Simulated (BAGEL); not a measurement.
# HF/STO-3G (density fitting with qzvpp-jkfit) run of GeHOF (SMILES [OH][Ge][F])

What is the energy change on altering one bond length of GeHOF at HF/STO-3G (density fitting with qzvpp-jkfit)? 

The calculation is run with BAGEL 1.2.2.

## 1. The structure to begin with

GeHOF has 4 atoms, charge 0, and is taken as a singlet. SMILES: `[OH][Ge][F]`. The shape is that of a PBE0-D4/def2-TZVP optimisation.

Bond lengths: O1–Ge2 1.771 Å, Ge2–F3 1.767 Å, O1–H4 0.964 Å. Angles: O1–Ge2–F3 97.0°, Ge2–O1–H4 113.8°.

## 2. A single-point energy at HF/STO-3G (density fitting with qzvpp-jkfit)

File input.json:

```json
{ "bagel": [

{
  "title": "molecule",
  "basis": "sto-3g",
  "df_basis": "qzvpp-jkfit",
  "angstrom": "true",
  "geometry": [
    { "atom": "O", "xyz": [      -0.819700,       0.539200,      -0.381100 ] },
    { "atom": "Ge", "xyz": [      -0.389900,      -0.693000,       0.815800 ] },
    { "atom": "F", "xyz": [       1.336900,      -0.758800,       0.447800 ] },
    { "atom": "H", "xyz": [      -0.071800,       0.852400,      -0.902700 ] }
  ]
},

{
  "title": "hf",
  "charge": 0
},

{
  "title": "print",
  "file": "orbitals.molden",
  "orbitals": "true"
}

]}
```

The run is started by

```console
$ BAGEL_NUM_THREADS=1 BAGEL input.json > input.out
```

The program printed:

```text
* using 1 threads per process

  ===============================================================
  ===============================================================

  *** Geometry ***

  { "atom" : "O", "xyz" : [     -1.549009,      1.018940,     -0.720175 ] },
  { "atom" : "Ge", "xyz" : [     -0.736804,     -1.309580,      1.541639 ] },
  { "atom" : "F", "xyz" : [      2.526375,     -1.433924,      0.846219 ] },
  { "atom" : "H", "xyz" : [     -0.135682,      1.610803,     -1.705856 ] },

  Number of auxiliary basis functions:      438

  Since a DF basis is specified, we compute 2- and 3-index integrals:
    o Being stored without compression. Storage requirement is 0.003 GB

  Number of basis functions:       29
  Number of electrons      :       50

    * METHOD: MOLECULE                             0.14

  *** RHF ***

  === Nuclear Repulsion ===
   190.6711972541

      * DIIS with orbital gradients will be used.

  === RHF iteration (sto-3g) ===
      0      -2224.11274620          0.01705863           0.02
      1      -2224.19848910          0.00627205           0.02
      2      -2224.20785715          0.00113963           0.02
      3      -2224.20855526          0.00041757           0.02
      4      -2224.20864114          0.00014764           0.02
      5      -2224.20865712          0.00002428           0.02
      6      -2224.20865743          0.00000531           0.02
      7      -2224.20865744          0.00000155           0.02
      8      -2224.20865744          0.00000045           0.02
      9      -2224.20865744          0.00000018           0.02
     10      -2224.20865744          0.00000006           0.02
     11      -2224.20865744          0.00000002           0.02
     12      -2224.20865744          0.00000001           0.02
    * SCF iteration converged.

    * Permanent dipole moment:
           (   -0.140835,     0.014336,     0.020562) a.u.

    * METHOD: HF                                   0.38

    * METHOD: PRINT                                0.00

  ===============================================================
```

Wall time 0.64 s (1 thread of Arm Neoverse V1, shared host).

## 3. The distorted shape, same level

File hf.json:

```json
{ "bagel": [

{
  "title": "molecule",
  "basis": "sto-3g",
  "df_basis": "qzvpp-jkfit",
  "angstrom": "true",
  "geometry": [
    { "atom": "O", "xyz": [      -1.717219,       0.163344,       0.244847 ] },
    { "atom": "Ge", "xyz": [      -1.287419,      -1.068856,       1.441747 ] },
    { "atom": "F", "xyz": [       0.439381,      -1.134656,       1.073747 ] },
    { "atom": "H", "xyz": [      -0.071800,       0.852400,      -0.902700 ] }
  ]
},

{
  "title": "hf"
},

{
  "title": "print",
  "file": "orbitals.molden",
  "orbitals": "true"
}

]}
```

The run is started by

```console
$ BAGEL_NUM_THREADS=1 BAGEL hf.json > hf.out
```

The program printed:

```text
* using 1 threads per process

  ===============================================================
  ===============================================================

  *** Geometry ***

  { "atom" : "O", "xyz" : [     -3.245074,      0.308675,      0.462694 ] },
  { "atom" : "Ge", "xyz" : [     -2.432869,     -2.019845,      2.724507 ] },
  { "atom" : "F", "xyz" : [      0.830310,     -2.144189,      2.029088 ] },
  { "atom" : "H", "xyz" : [     -0.135682,      1.610803,     -1.705856 ] },

  Number of auxiliary basis functions:      438

  Since a DF basis is specified, we compute 2- and 3-index integrals:
    o Being stored without compression. Storage requirement is 0.003 GB

  Number of basis functions:       29
  Number of electrons      :       50

    * METHOD: MOLECULE                             0.13

  *** RHF ***

  === Nuclear Repulsion ===
   185.9925687549

      * DIIS with orbital gradients will be used.

  === RHF iteration (sto-3g) ===
      0      -2223.63294290          0.02753031           0.02
      1      -2223.38660822          0.05216392           0.02
      2      -2223.89385661          0.00484550           0.02
      3      -2223.90039638          0.00188925           0.02
      4      -2223.90192361          0.00050328           0.02
      5      -2223.90208477          0.00017096           0.02
      6      -2223.90211051          0.00007013           0.02
      7      -2223.90211570          0.00004059           0.02
      8      -2223.90211812          0.00002013           0.02
      9      -2223.90211872          0.00000716           0.02
     10      -2223.90211880          0.00000231           0.02
     11      -2223.90211880          0.00000072           0.02
     12      -2223.90211880          0.00000015           0.02
     13      -2223.90211880          0.00000006           0.02
     14      -2223.90211880          0.00000004           0.02
     15      -2223.90211880          0.00000001           0.02
     16      -2223.90211880          0.00000000           0.02
    * SCF iteration converged.

    * Permanent dipole moment:
           (    0.121100,     0.339589,    -0.390573) a.u.

    * METHOD: HF                                   0.45

    * METHOD: PRINT                                0.00

  ===============================================================
```

It took 0.72 s on 1 thread of Arm Neoverse V1, shared host.

## 4. Summary of results

At HF/STO-3G (density fitting with qzvpp-jkfit):

| quantity | value |
| --- | --- |
| first shape: total energy | -2224.20866 Eh |
| first shape: dipole moment | 0.36 D |
| first shape: HOMO energy | -7.11 eV |
| first shape: LUMO energy | 5.45 eV |
| first shape: HOMO–LUMO gap | 12.57 eV |
| distorted shape: total energy | -2223.90212 Eh |
| distorted shape: dipole moment | 1.35 D |
| distorted shape: HOMO energy | -5.97 eV |
| distorted shape: LUMO energy | 3.05 eV |
| distorted shape: HOMO–LUMO gap | 9.02 eV |
| energy change with the O1–H4 bond stretched from 0.964 to 2.121 Å | 8.341 eV |

In words: One bond (distorted shape) is far stretched, which a spin-restricted single reference describes badly; a broken-symmetry solution may lie lower. With the O1–H4 bond stretched from 0.964 to 2.121 Å the energy rises by 8.34 eV (192 kcal/mol). The first shape isn't relaxed at this level, so the change isn't measured from a minimum. A restricted reference can't describe the breaking bond well at this length. The minimal basis adds a large error of its own.
